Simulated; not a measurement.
**Exchange and kinetic functionals tested on atomic densities: In²⁺, Ag, Li, Ga³⁺, Kr³⁺, No⁺**

One table from this session's results is given with a row withheld; the runs are named, their logs left out.

Method: non-relativistic Kohn-Sham, exchange-only B88, spin-polarised, spherical densities, point nucleus; open shells are filled with parallel spins first. Code: a radial shooting solver on a logarithmic mesh, Libxc functionals.

### What is computed

```
species : In²⁺ ([Kr] 4d10 5s1), Ag ([Kr] 4d10 5s1), Li ([He] 2s1), Ga³⁺ ([Ar] 3d10), Kr³⁺ ([Ar] 3d10 4s2 4p3), No⁺ ([Rn] 5f14 7s1)
```

Set-up of the first run:

The run's settings:

```text
Z 49
configuration [Kr] 4d10 5s1
relativity non-relativistic
functional b88,
spin polarised
nucleus point
```

Among the steps run: In²⁺, [Kr] 4d10 5s1.

One table of the session follows, with a row left open; its other results are not shown here.

It belongs to the step «In²⁺, [Kr] 4d10 5s1». From the orbitals of this run (lengths in bohr):

| level | <r> | outermost maximum (interpolated) | 90 % within | nodes |
| --- | --- | --- | --- | --- |
| 4s up | 0.8786 | 0.796 | 1.27 | 3 |
| 4s down | 0.8781 | 0.796 | 1.27 | 3 |
| 4p up | 0.9354 | 0.827 | 1.38 | 2 |
| 4p down | 0.9340 | 0.827 | 1.38 | 2 |
| 4d up | ? | ? | ? | ? |
| 4d down | 1.152 | 0.924 | 1.80 | 1 |
| 5s up | 2.443 | 2.14 | 3.55 | 4 |
| 5s down | 2.437 | 2.12 | 3.56 | 4 |

Estimate the missing values for 4d up.

As computed: <r>: 1.165; outermost maximum (interpolated): 0.926; 90 % within: 1.83; nodes: 1. In the column «<r>» it lies between 4d down (1.152) and 5s down (2.437).

Run times: 6 timed runs behind this needed 0.13 to 0.5 s of wall time each (median 0.29 s), on one thread (processor not recorded).
